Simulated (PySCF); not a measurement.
# C3H4FGaO: core binding energies at several levels of theory, part 3 of 3

PySCF 2.14.0. Atoms count from 0. The steps go on from the part before.

## Step 8: Core holes by ΔSCF: SCAN, X2C

Job settings and geometry (Å):

```
{"job": {"kind": "xps", "basis": "pcX-1"}, "charge": 0, "multiplicity": 1}
C      3.349311     0.607683    -0.577211
C      2.147757     0.555587    -0.392438
Ga     0.285312     0.485706    -0.125102
F     -0.779258     1.650188    -0.883506
O     -0.528808    -0.715785     0.871211
C     -1.916785    -0.788337     1.065421
H      4.412233     0.651012    -0.741033
H     -2.472197     0.011603     0.545116
H     -2.149228    -0.719763     2.142297
H     -2.297958    -1.758838     0.702919
```

Method: delta-SCF UKS SCAN, pcX-1 on the ionised atom, pcseg-1 elsewhere, spin-free X2C.

Standard output:

```text
ground state, core basis on atom 0 (C), 127 functions
  cycle   1  E = -2231.31450128  |g| = 9.25e-01
  cycle   2  E = -2230.56469621  |g| = 2.10e+00
  cycle   3  E = -2231.45986486  |g| = 3.59e-01
  cycle   4  E = -2231.48866576  |g| = 1.25e-01
  cycle   5  E = -2231.49040217  |g| = 7.11e-02
  cycle   6  E = -2231.49144825  |g| = 1.58e-02
  cycle   7  E = -2231.49147399  |g| = 1.30e-02
  cycle   8  E = -2231.49151554  |g| = 1.37e-03
  cycle   9  E = -2231.49151812  |g| = 3.71e-04
  E(ground) = -2231.75231894 Eh
hole in C 1s of atom 0
  cycle   1  E = -2220.21935689  |g| = 1.50e+00
  cycle   2  E = -2214.53255464  |g| = 2.73e+00
  cycle   3  E = -2219.73295466  |g| = 1.39e+00
  cycle   4  E = -2220.57216137  |g| = 6.27e-01
  cycle   5  E = -2220.68652861  |g| = 4.63e-01
  cycle   6  E = -2220.76948512  |g| = 1.65e-01
  cycle   7  E = -2220.78894002  |g| = 6.93e-02
  cycle   8  E = -2220.79082289  |g| = 2.80e-02
  cycle   9  E = -2220.79136792  |g| = 1.41e-02
  cycle  10  E = -2220.79160192  |g| = 7.94e-03
  cycle  11  E = -2220.79181496  |g| = 4.15e-03
  cycle  12  E = -2220.79186684  |g| = 2.65e-03
  cycle  13  E = -2220.79187127  |g| = 1.42e-03
  cycle  14  E = -2220.79187201  |g| = 2.46e-04
  E(ion) = -2221.05151297 Eh   <S^2> = 0.8648   hole on atom = 1.000   binding energy = 291.184 eV
ground state, core basis on atom 1 (C), 127 functions
  cycle   1  E = -2231.48972976  |g| = 6.51e-02
  cycle   2  E = -2231.48163652  |g| = 1.84e-01
  cycle   3  E = -2231.49071756  |g| = 8.66e-03
  cycle   4  E = -2231.49073242  |g| = 5.17e-03
  cycle   5  E = -2231.49074000  |g| = 1.64e-03
  cycle   6  E = -2231.49073990  |g| = 4.60e-04
  E(ground) = -2231.75130520 Eh
hole in C 1s of atom 1
  cycle   1  E = -2220.22616130  |g| = 1.50e+00
  cycle   2  E = -2213.93693836  |g| = 2.80e+00
  cycle   3  E = -2219.60597388  |g| = 1.40e+00
  cycle   4  E = -2220.70305552  |g| = 4.03e-01
  cycle   5  E = -2220.71932187  |g| = 4.01e-01
  cycle   6  E = -2220.79373956  |g| = 1.03e-01
  cycle   7  E = -2220.79911837  |g| = 3.81e-02
  cycle   8  E = -2220.79986166  |g| = 1.72e-02
  cycle   9  E = -2220.80013968  |g| = 1.43e-02
  cycle  10  E = -2220.80042530  |g| = 6.94e-03
  cycle  11  E = -2220.80056434  |g| = 3.28e-03
  cycle  12  E = -2220.80058717  |g| = 1.27e-03
  cycle  13  E = -2220.80058968  |g| = 7.86e-04
  cycle  14  E = -2220.80058845  |g| = 3.62e-04
  E(ion) = -2221.06007596 Eh   <S^2> = 0.8610   hole on atom = 1.000   binding energy = 290.923 eV
ground state, core basis on atom 3 (F), 127 functions
  cycle   1  E = -2231.48721670  |g| = 5.67e-02
  cycle   2  E = -2231.48469967  |g| = 1.08e-01
  cycle   3  E = -2231.48736222  |g| = 3.15e-02
  cycle   4  E = -2231.48760833  |g| = 1.39e-02
  cycle   5  E = -2231.48763703  |g| = 3.20e-03
  cycle   6  E = -2231.48764389  |g| = 5.16e-04
  cycle   7  E = -2231.48764635  |g| = 4.07e-04
  E(ground) = -2231.75045970 Eh
hole in F 1s of atom 3
  cycle   1  E = -2205.18331810  |g| = 2.58e+00
  cycle   2  E = -2204.93293822  |g| = 2.19e+00
  cycle   3  E = -2205.78544707  |g| = 7.86e-01
  cycle   4  E = -2205.74656237  |g| = 8.40e-01
  cycle   5  E = -2206.06864987  |g| = 1.19e-01
  cycle   6  E = -2206.07419083  |g| = 7.79e-02
  cycle   7  E = -2206.07714373  |g| = 4.39e-02
  cycle   8  E = -2206.07814449  |g| = 9.99e-03
  cycle   9  E = -2206.07819329  |g| = 1.18e-03
  cycle  10  E = -2206.07819471  |g| = 3.82e-04
  E(ion) = -2206.34716767 Eh   <S^2> = 0.7566   hole on atom = 1.000   binding energy = 691.259 eV
ground state, core basis on atom 4 (O), 127 functions
  cycle   1  E = -2231.49292284  |g| = 4.59e-02
  cycle   2  E = -2231.49181969  |g| = 8.95e-02
  cycle   3  E = -2231.49317078  |g| = 1.07e-02
  cycle   4  E = -2231.49317425  |g| = 9.22e-03
  cycle   5  E = -2231.49319063  |g| = 1.13e-03
  cycle   6  E = -2231.49319294  |g| = 7.21e-04
  cycle   7  E = -2231.49319216  |g| = 8.97e-05
  E(ground) = -2231.75060911 Eh
hole in O 1s of atom 4
  cycle   1  E = -2210.88822834  |g| = 2.23e+00
  cycle   2  E = -2210.00034444  |g| = 2.36e+00
  cycle   3  E = -2211.52529832  |g| = 6.44e-01
  cycle   4  E = -2211.48318862  |g| = 6.61e-01
  cycle   5  E = -2211.70011054  |g| = 1.88e-01
  cycle   6  E = -2211.71736812  |g| = 6.48e-02
  cycle   7  E = -2211.71923808  |g| = 2.66e-02
  cycle   8  E = -2211.71948452  |g| = 1.01e-02
  cycle   9  E = -2211.71954013  |g| = 1.37e-03
  cycle  10  E = -2211.71954229  |g| = 6.42e-04
  cycle  11  E = -2211.71954149  |g| = 2.11e-04
  E(ion) = -2211.97872547 Eh   <S^2> = 0.7623   hole on atom = 1.000   binding energy = 538.020 eV
ground state, core basis on atom 5 (C), 127 functions
  cycle   1  E = -2231.48884183  |g| = 4.04e-02
  cycle   2  E = -2231.48794783  |g| = 7.37e-02
  cycle   3  E = -2231.48912866  |g| = 1.52e-02
  cycle   4  E = -2231.48917185  |g| = 5.59e-03
  cycle   5  E = -2231.48917547  |g| = 4.04e-03
  cycle   6  E = -2231.48918034  |g| = 4.81e-04
  E(ground) = -2231.74875906 Eh
hole in C 1s of atom 5
  cycle   1  E = -2220.19993363  |g| = 1.49e+00
  cycle   2  E = -2217.32895072  |g| = 2.41e+00
  cycle   3  E = -2218.19058367  |g| = 2.01e+00
  cycle   4  E = -2220.67480376  |g| = 4.08e-01
  cycle   5  E = -2220.70676449  |g| = 3.03e-01
  cycle   6  E = -2220.74268896  |g| = 8.00e-02
  cycle   7  E = -2220.74550496  |g| = 3.97e-02
  cycle   8  E = -2220.74594310  |g| = 1.79e-02
  cycle   9  E = -2220.74607438  |g| = 7.43e-03
  cycle  10  E = -2220.74609681  |g| = 4.01e-03
  cycle  11  E = -2220.74610657  |g| = 9.30e-04
  cycle  12  E = -2220.74610785  |g| = 3.32e-04
  E(ion) = -2221.00540317 Eh   <S^2> = 0.7708   hole on atom = 1.000   binding energy = 292.342 eV
```

Wall time 22 s (1 thread of Arm Neoverse V1, shared host); peak memory 0.38 GiB.

The holes in one table. −ε is the ground-state orbital energy:

```tsv
hole	stands for	environment	ΔSCF (eV)	−ε (eV)	⟨S²⟩
C1s on C0	C0	terminal alkyne carbon	291.18 (doubtful)	274.4	0.865
C1s on C1	C1	alkyne carbon	290.92 (doubtful)	274.1	0.861
F1s on F3	F3	fluorine bonded to Ga	691.26	665.2	0.757
O1s on O4	O4	oxygen bonded to C, Ga	538.02	516.6	0.762
C1s on C5	C5	methyl carbon bonded to O	292.34	274.8	0.771
```

Doubtful: the ion did not converge, its hole moved, or its ⟨S²⟩ is well above 0.75.

## Step 9: Core-electron binding energies: SCAN, X2C

Same as in step 8 but for these lines:

```diff
@@ -1,2 +1,2 @@
-{"job": {"kind": "xps", "basis": "pcX-1"}, "charge": 0, "multiplicity": 1}
+{"job": {"kind": "xps", "basis": "def2-TZVP"}, "charge": 0, "multiplicity": 1}
 C      3.349311     0.607683    -0.577211
```

Method: delta-SCF UKS SCAN, def2-TZVP on the ionised atom, pcseg-1 elsewhere, spin-free X2C.

Standard output:

```text
ground state, core basis on atom 0 (C), 134 functions
  cycle   1  E = -2231.33014955  |g| = 9.30e-01
  cycle   2  E = -2230.58458814  |g| = 2.10e+00
  cycle   3  E = -2231.47850192  |g| = 3.62e-01
  cycle   4  E = -2231.50810244  |g| = 1.21e-01
  cycle   5  E = -2231.50968196  |g| = 7.06e-02
  cycle   6  E = -2231.51071946  |g| = 1.62e-02
  cycle   7  E = -2231.51074961  |g| = 1.32e-02
  cycle   8  E = -2231.51079241  |g| = 1.36e-03
  cycle   9  E = -2231.51079400  |g| = 3.60e-04
  E(ground) = -2231.77218458 Eh
hole in C 1s of atom 0
  cycle   1  E = -2220.23812191  |g| = 1.46e+00
  cycle   2  E = -2214.55706384  |g| = 2.58e+00
  cycle   3  E = -2219.69824646  |g| = 1.41e+00
  cycle   4  E = -2220.55278602  |g| = 6.41e-01
  cycle   5  E = -2220.68712046  |g| = 4.56e-01
  cycle   6  E = -2220.78172976  |g| = 1.49e-01
  cycle   7  E = -2220.79319473  |g| = 9.18e-02
  cycle   8  E = -2220.79670815  |g| = 1.99e-02
  cycle   9  E = -2220.79708743  |g| = 1.44e-02
  cycle  10  E = -2220.79733063  |g| = 7.76e-03
  cycle  11  E = -2220.79757100  |g| = 3.98e-03
  cycle  12  E = -2220.79763700  |g| = 1.85e-03
  cycle  13  E = -2220.79763980  |g| = 1.03e-03
  cycle  14  E = -2220.79764154  |g| = 9.10e-04
  cycle  15  E = -2220.79764118  |g| = 1.68e-04
  E(ion) = -2221.05750939 Eh   <S^2> = 0.8622   hole on atom = 1.000   binding energy = 291.561 eV
ground state, core basis on atom 1 (C), 134 functions
  cycle   1  E = -2231.51299803  |g| = 3.65e-02
  cycle   2  E = -2231.51053901  |g| = 1.02e-01
  cycle   3  E = -2231.51332391  |g| = 7.05e-03
  cycle   4  E = -2231.51333543  |g| = 3.63e-03
  cycle   5  E = -2231.51333745  |g| = 9.51e-04
  cycle   6  E = -2231.51333906  |g| = 2.63e-04
  E(ground) = -2231.77436675 Eh
hole in C 1s of atom 1
  cycle   1  E = -2220.24861113  |g| = 1.47e+00
  cycle   2  E = -2214.02951011  |g| = 2.64e+00
  cycle   3  E = -2219.30231883  |g| = 1.57e+00
  cycle   4  E = -2220.70347209  |g| = 3.84e-01
  cycle   5  E = -2220.74457675  |g| = 3.39e-01
  cycle   6  E = -2220.80025719  |g| = 1.25e-01
  cycle   7  E = -2220.80671227  |g| = 3.67e-02
  cycle   8  E = -2220.80755497  |g| = 1.60e-02
  cycle   9  E = -2220.80779343  |g| = 1.29e-02
  cycle  10  E = -2220.80797435  |g| = 8.09e-03
  cycle  11  E = -2220.80817267  |g| = 3.99e-03
  cycle  12  E = -2220.80819648  |g| = 2.98e-03
  cycle  13  E = -2220.80820099  |g| = 1.49e-03
  cycle  14  E = -2220.80820273  |g| = 3.36e-04
  E(ion) = -2221.06789498 Eh   <S^2> = 0.8583   hole on atom = 1.000   binding energy = 291.338 eV
ground state, core basis on atom 3 (F), 134 functions
  cycle   1  E = -2231.54477874  |g| = 7.47e-02
  cycle   2  E = -2231.54209928  |g| = 1.43e-01
  cycle   3  E = -2231.54530314  |g| = 2.41e-02
  cycle   4  E = -2231.54537845  |g| = 1.54e-02
  cycle   5  E = -2231.54543130  |g| = 2.74e-03
  cycle   6  E = -2231.54543113  |g| = 1.49e-03
  cycle   7  E = -2231.54543243  |g| = 1.58e-04
  E(ground) = -2231.80729911 Eh
hole in F 1s of atom 3
  cycle   1  E = -2205.23063516  |g| = 2.46e+00
  cycle   2  E = -2205.01270097  |g| = 1.95e+00
  cycle   3  E = -2205.78805968  |g| = 8.28e-01
  cycle   4  E = -2205.85225923  |g| = 7.48e-01
  cycle   5  E = -2206.10452967  |g| = 1.25e-01
  cycle   6  E = -2206.11215872  |g| = 5.94e-02
  cycle   7  E = -2206.11437135  |g| = 9.95e-03
  cycle   8  E = -2206.11440948  |g| = 5.62e-03
  cycle   9  E = -2206.11441862  |g| = 3.14e-03
  cycle  10  E = -2206.11442558  |g| = 4.38e-04
  E(ion) = -2206.38317576 Eh   <S^2> = 0.7564   hole on atom = 1.000   binding energy = 691.826 eV
ground state, core basis on atom 4 (O), 134 functions
  cycle   1  E = -2231.53388313  |g| = 1.15e-01
  cycle   2  E = -2231.52419759  |g| = 2.58e-01
  cycle   3  E = -2231.53595783  |g| = 2.35e-02
  cycle   4  E = -2231.53605315  |g| = 8.85e-03
  cycle   5  E = -2231.53606861  |g| = 1.65e-03
  cycle   6  E = -2231.53606728  |g| = 1.69e-03
  cycle   7  E = -2231.53607012  |g| = 2.27e-04
  E(ground) = -2231.79389094 Eh
hole in O 1s of atom 4
  cycle   1  E = -2210.92558411  |g| = 2.14e+00
  cycle   2  E = -2210.10435551  |g| = 2.14e+00
  cycle   3  E = -2211.51222818  |g| = 7.01e-01
  cycle   4  E = -2211.52816967  |g| = 6.37e-01
  cycle   5  E = -2211.71962275  |g| = 1.99e-01
  cycle   6  E = -2211.73899481  |g| = 6.78e-02
  cycle   7  E = -2211.74098749  |g| = 2.60e-02
  cycle   8  E = -2211.74123019  |g| = 8.97e-03
  cycle   9  E = -2211.74128002  |g| = 1.36e-03
  cycle  10  E = -2211.74128067  |g| = 5.33e-04
  cycle  11  E = -2211.74128012  |g| = 2.12e-04
  E(ion) = -2212.00033336 Eh   <S^2> = 0.7620   hole on atom = 1.000   binding energy = 538.610 eV
ground state, core basis on atom 5 (C), 134 functions
  cycle   1  E = -2231.50720642  |g| = 9.63e-02
  cycle   2  E = -2231.49963862  |g| = 2.17e-01
  cycle   3  E = -2231.50892375  |g| = 1.27e-02
  cycle   4  E = -2231.50894511  |g| = 7.61e-03
  cycle   5  E = -2231.50895497  |g| = 2.14e-03
  cycle   6  E = -2231.50895180  |g| = 1.29e-03
  cycle   7  E = -2231.50895493  |g| = 1.55e-04
  E(ground) = -2231.76888327 Eh
hole in C 1s of atom 5
  cycle   1  E = -2220.21919640  |g| = 1.46e+00
  cycle   2  E = -2217.39154061  |g| = 2.26e+00
  cycle   3  E = -2217.63924839  |g| = 2.19e+00
  cycle   4  E = -2220.66997798  |g| = 4.19e-01
  cycle   5  E = -2220.71246962  |g| = 3.10e-01
  cycle   6  E = -2220.74968449  |g| = 6.73e-02
  cycle   7  E = -2220.75161116  |g| = 5.51e-02
  cycle   8  E = -2220.75255270  |g| = 2.08e-02
  cycle   9  E = -2220.75273948  |g| = 4.68e-03
  cycle  10  E = -2220.75273711  |g| = 5.39e-03
  cycle  11  E = -2220.75275235  |g| = 1.34e-03
  cycle  12  E = -2220.75275620  |g| = 4.06e-04
  E(ion) = -2221.01209841 Eh   <S^2> = 0.7697   hole on atom = 1.000   binding energy = 292.707 eV
```

It took 25 s on 1 thread of Arm Neoverse V1, shared host; peak memory 0.39 GiB.

Binding energies by hole, beside the orbital energy of the ground state; the difference holds orbital relaxation and, for a density functional, its self-interaction error:

```tsv
hole	stands for	environment	ΔSCF (eV)	−ε (eV)	⟨S²⟩
C1s on C0	C0	terminal alkyne carbon	291.56 (doubtful)	274.3	0.862
C1s on C1	C1	alkyne carbon	291.34 (doubtful)	274.1	0.858
F1s on F3	F3	fluorine bonded to Ga	691.83	665.7	0.756
O1s on O4	O4	oxygen bonded to C, Ga	538.61	516.8	0.762
C1s on C5	C5	methyl carbon bonded to O	292.71	274.8	0.770
```

Doubtful: the ion did not converge, its hole moved, or its ⟨S²⟩ is well above 0.75.

## Step 10: X-ray photoelectron lines: SCAN, non-relativistic

Same as in step 9 but for these lines:

```diff
@@ -1,2 +1,2 @@
-{"job": {"kind": "xps", "basis": "def2-TZVP"}, "charge": 0, "multiplicity": 1}
+{"job": {"kind": "xps", "x2c": false}, "charge": 0, "multiplicity": 1}
 C      3.349311     0.607683    -0.577211
```

Level: delta-SCF UKS SCAN, pcX-2 on the ionised atom, pcseg-1 elsewhere, non-relativistic.

Standard output:

```text
ground state, core basis on atom 0 (C), 148 functions
  cycle   1  E = -2216.00942486  |g| = 9.53e-01
  cycle   2  E = -2215.24944302  |g| = 2.12e+00
  cycle   3  E = -2216.16346675  |g| = 3.73e-01
  cycle   4  E = -2216.19440358  |g| = 1.26e-01
  cycle   5  E = -2216.19616066  |g| = 7.27e-02
  cycle   6  E = -2216.19723212  |g| = 1.74e-02
  cycle   7  E = -2216.19726659  |g| = 1.39e-02
  cycle   8  E = -2216.19731670  |g| = 1.28e-03
  cycle   9  E = -2216.19731854  |g| = 4.03e-04
  E(ground) = -2216.45811577 Eh
hole in C 1s of atom 0
  cycle   1  E = -2204.92706873  |g| = 1.50e+00
  cycle   2  E = -2199.18826116  |g| = 2.75e+00
  cycle   3  E = -2204.47697318  |g| = 1.37e+00
  cycle   4  E = -2205.28719198  |g| = 6.27e-01
  cycle   5  E = -2205.40107102  |g| = 4.60e-01
  cycle   6  E = -2205.48271757  |g| = 1.61e-01
  cycle   7  E = -2205.50160397  |g| = 6.59e-02
  cycle   8  E = -2205.50324632  |g| = 3.11e-02
  cycle   9  E = -2205.50386396  |g| = 1.47e-02
  cycle  10  E = -2205.50411221  |g| = 8.65e-03
  cycle  11  E = -2205.50435093  |g| = 4.54e-03
  cycle  12  E = -2205.50441166  |g| = 3.03e-03
  cycle  13  E = -2205.50441968  |g| = 1.73e-03
  cycle  14  E = -2205.50442024  |g| = 3.10e-04
  E(ion) = -2205.76388924 Eh   <S^2> = 0.8723   hole on atom = 1.000   binding energy = 291.005 eV
ground state, core basis on atom 1 (C), 148 functions
  cycle   1  E = -2216.19888295  |g| = 5.01e-02
  cycle   2  E = -2216.19687830  |g| = 9.24e-02
  cycle   3  E = -2216.19893357  |g| = 2.85e-02
  cycle   4  E = -2216.19915558  |g| = 4.58e-03
  cycle   5  E = -2216.19915834  |g| = 1.62e-03
  cycle   6  E = -2216.19916148  |g| = 2.55e-04
  E(ground) = -2216.45968263 Eh
hole in C 1s of atom 1
  cycle   1  E = -2204.93897053  |g| = 1.50e+00
  cycle   2  E = -2198.66947626  |g| = 2.81e+00
  cycle   3  E = -2204.36666804  |g| = 1.37e+00
  cycle   4  E = -2205.41249308  |g| = 4.24e-01
  cycle   5  E = -2205.43165534  |g| = 4.10e-01
  cycle   6  E = -2205.50944091  |g| = 1.02e-01
  cycle   7  E = -2205.51494172  |g| = 3.76e-02
  cycle   8  E = -2205.51571186  |g| = 1.67e-02
  cycle   9  E = -2205.51603342  |g| = 1.60e-02
  cycle  10  E = -2205.51628056  |g| = 7.82e-03
  cycle  11  E = -2205.51643576  |g| = 3.90e-03
  cycle  12  E = -2205.51646965  |g| = 1.48e-03
  cycle  13  E = -2205.51647229  |g| = 4.00e-04
  E(ion) = -2205.77584420 Eh   <S^2> = 0.8655   hole on atom = 1.000   binding energy = 290.722 eV
ground state, core basis on atom 3 (F), 148 functions
  cycle   1  E = -2216.23154541  |g| = 7.39e-02
  cycle   2  E = -2216.22991269  |g| = 1.12e-01
  cycle   3  E = -2216.23174912  |g| = 3.25e-02
  cycle   4  E = -2216.23183798  |g| = 2.30e-02
  cycle   5  E = -2216.23196193  |g| = 3.52e-03
  cycle   6  E = -2216.23196363  |g| = 1.49e-03
  cycle   7  E = -2216.23196154  |g| = 2.20e-04
  E(ground) = -2216.49410869 Eh
hole in F 1s of atom 3
  cycle   1  E = -2189.94405903  |g| = 2.58e+00
  cycle   2  E = -2189.70994309  |g| = 2.21e+00
  cycle   3  E = -2190.57692554  |g| = 7.65e-01
  cycle   4  E = -2190.49850304  |g| = 8.67e-01
  cycle   5  E = -2190.84305946  |g| = 1.17e-01
  cycle   6  E = -2190.84758972  |g| = 8.47e-02
  cycle   7  E = -2190.85099330  |g| = 4.80e-02
  cycle   8  E = -2190.85218854  |g| = 9.59e-03
  cycle   9  E = -2190.85223347  |g| = 1.28e-03
  cycle  10  E = -2190.85223558  |g| = 4.02e-04
  E(ion) = -2191.12136088 Eh   <S^2> = 0.7570   hole on atom = 1.000   binding energy = 690.428 eV
ground state, core basis on atom 4 (O), 148 functions
  cycle   1  E = -2216.22134689  |g| = 1.21e-01
  cycle   2  E = -2216.21272234  |g| = 2.47e-01
  cycle   3  E = -2216.22324525  |g| = 2.78e-02
  cycle   4  E = -2216.22327960  |g| = 2.43e-02
  cycle   5  E = -2216.22338705  |g| = 3.21e-03
  cycle   6  E = -2216.22338986  |g| = 2.61e-03
  cycle   7  E = -2216.22339140  |g| = 2.29e-04
  E(ground) = -2216.48074574 Eh
hole in O 1s of atom 4
  cycle   1  E = -2195.62961940  |g| = 2.23e+00
  cycle   2  E = -2194.78552966  |g| = 2.38e+00
  cycle   3  E = -2196.29491676  |g| = 6.17e-01
  cycle   4  E = -2196.22811602  |g| = 6.68e-01
  cycle   5  E = -2196.45280486  |g| = 1.76e-01
  cycle   6  E = -2196.46768948  |g| = 6.70e-02
  cycle   7  E = -2196.46965893  |g| = 2.71e-02
  cycle   8  E = -2196.46993418  |g| = 9.18e-03
  cycle   9  E = -2196.46998161  |g| = 1.34e-03
  cycle  10  E = -2196.46998288  |g| = 6.24e-04
  cycle  11  E = -2196.46998213  |g| = 2.16e-04
  E(ion) = -2196.72838922 Eh   <S^2> = 0.7628   hole on atom = 1.000   binding energy = 537.489 eV
ground state, core basis on atom 5 (C), 148 functions
  cycle   1  E = -2216.19272583  |g| = 1.01e-01
  cycle   2  E = -2216.18565828  |g| = 2.10e-01
  cycle   3  E = -2216.19433499  |g| = 1.61e-02
  cycle   4  E = -2216.19434215  |g| = 1.51e-02
  cycle   5  E = -2216.19438263  |g| = 3.38e-03
  cycle   6  E = -2216.19438731  |g| = 2.02e-03
  cycle   7  E = -2216.19438802  |g| = 1.51e-04
  E(ground) = -2216.45379295 Eh
hole in C 1s of atom 5
  cycle   1  E = -2204.90625103  |g| = 1.49e+00
  cycle   2  E = -2201.99716784  |g| = 2.44e+00
  cycle   3  E = -2203.15581732  |g| = 1.94e+00
  cycle   4  E = -2205.38322567  |g| = 4.14e-01
  cycle   5  E = -2205.41649190  |g| = 3.04e-01
  cycle   6  E = -2205.45235723  |g| = 7.89e-02
  cycle   7  E = -2205.45504700  |g| = 3.90e-02
  cycle   8  E = -2205.45545703  |g| = 1.77e-02
  cycle   9  E = -2205.45559982  |g| = 3.36e-03
  cycle  10  E = -2205.45560046  |g| = 3.86e-03
  cycle  11  E = -2205.45560784  |g| = 1.81e-03
  cycle  12  E = -2205.45561016  |g| = 4.06e-04
  E(ion) = -2205.71470546 Eh   <S^2> = 0.7714   hole on atom = 1.000   binding energy = 292.225 eV
```

Run time: 25 s. Hardware: 1 thread of Arm Neoverse V1, shared host; peak memory 0.46 GiB.

Binding energies by hole, beside the orbital energy of the ground state; the difference holds orbital relaxation and, for a density functional, its self-interaction error:

```tsv
hole	stands for	environment	ΔSCF (eV)	−ε (eV)	⟨S²⟩
C1s on C0	C0	terminal alkyne carbon	291.00 (doubtful)	274.3	0.872
C1s on C1	C1	alkyne carbon	290.72 (doubtful)	274.1	0.866
F1s on F3	F3	fluorine bonded to Ga	690.43	665.0	0.757
O1s on O4	O4	oxygen bonded to C, Ga	537.49	516.4	0.763
C1s on C5	C5	methyl carbon bonded to O	292.23	274.8	0.771
```

Doubtful: the ion did not converge, its hole moved, or its ⟨S²⟩ is well above 0.75.

## Step 11: Summary of results

The summary covers parts 1 to 3.

| quantity | value |
| --- | --- |
| point group | Cs |
| rotational constants (main isotopes) | 5.20, 1.61, 1.24 GHz |
| F1s binding energies, SCAN/pcX-2 | F3 691.05 eV |
| O1s binding energies, SCAN/pcX-2 | O4 537.89 eV |
| C1s binding energies, SCAN/pcX-2 (standing for 1 of 3 atoms) | C5 292.33 eV |
| C1s binding energies, B3LYP/pcX-2 | C5 292.39, C0 291.32, C1 291.01 eV |
| F1s binding energies, B3LYP/pcX-2 | F3 690.78 eV |
| O1s binding energies, B3LYP/pcX-2 | O4 537.65 eV |
| C1s binding energies, PBE0/pcX-2 | C5 291.79, C0 290.79, C1 290.51 eV |
| F1s binding energies, PBE0/pcX-2 | F3 690.16 eV |
| O1s binding energies, PBE0/pcX-2 | O4 537.18 eV |
| C1s binding energies, PBE/pcX-2 | C5 291.38, C0 290.26, C1 290.06 eV |
| F1s binding energies, PBE/pcX-2 | F3 689.89 eV |
| O1s binding energies, PBE/pcX-2 | O4 536.94 eV |
| F1s binding energies, HF/pcX-2 | F3 690.29 eV |
| O1s binding energies, HF/pcX-2 | O4 537.03 eV |
| C1s binding energies, HF/pcX-2 (standing for 1 of 3 atoms) | C5 292.25 eV |
| F1s binding energies, SCAN/pcX-1 | F3 691.26 eV |
| O1s binding energies, SCAN/pcX-1 | O4 538.02 eV |
| C1s binding energies, SCAN/pcX-1 (standing for 1 of 3 atoms) | C5 292.34 eV |
| F1s binding energies, SCAN/def2-TZVP | F3 691.83 eV |
| O1s binding energies, SCAN/def2-TZVP | O4 538.61 eV |
| C1s binding energies, SCAN/def2-TZVP (standing for 1 of 3 atoms) | C5 292.71 eV |
| F1s binding energies, SCAN/pcX-2, non-relativistic | F3 690.43 eV |
| O1s binding energies, SCAN/pcX-2, non-relativistic | O4 537.49 eV |
| C1s binding energies, SCAN/pcX-2, non-relativistic (standing for 1 of 3 atoms) | C5 292.23 eV |

In words: Single values in the summary come from the first sound run of each kind (SCAN/pcX-2), which need not be the best level. The start of the PBE0/def2-SVP relaxation was shaken at random by about 0.01 Å, so part of the energy gained, and of the first lengths quoted, undoes that. Relaxing lowered the energy by 0.164 eV in 6 steps; the close pair that moved most is C1–Ga2, from 1.951 to 1.883 Å. No frequency check was run at this level, so the end point may be a saddle. At B3LYP/pcX-2: C5 (methyl carbon bonded to O) binds its C1s electron 1.38 eV more tightly than C1 (alkyne carbon). At PBE0/pcX-2: The C1s levels kept as sound span 1.28 eV, from C1 (alkyne carbon) up to C5 (methyl carbon bonded to O). At PBE/pcX-2: C5 (methyl carbon bonded to O) binds its C1s electron 1.32 eV more tightly than C1 (alkyne carbon).
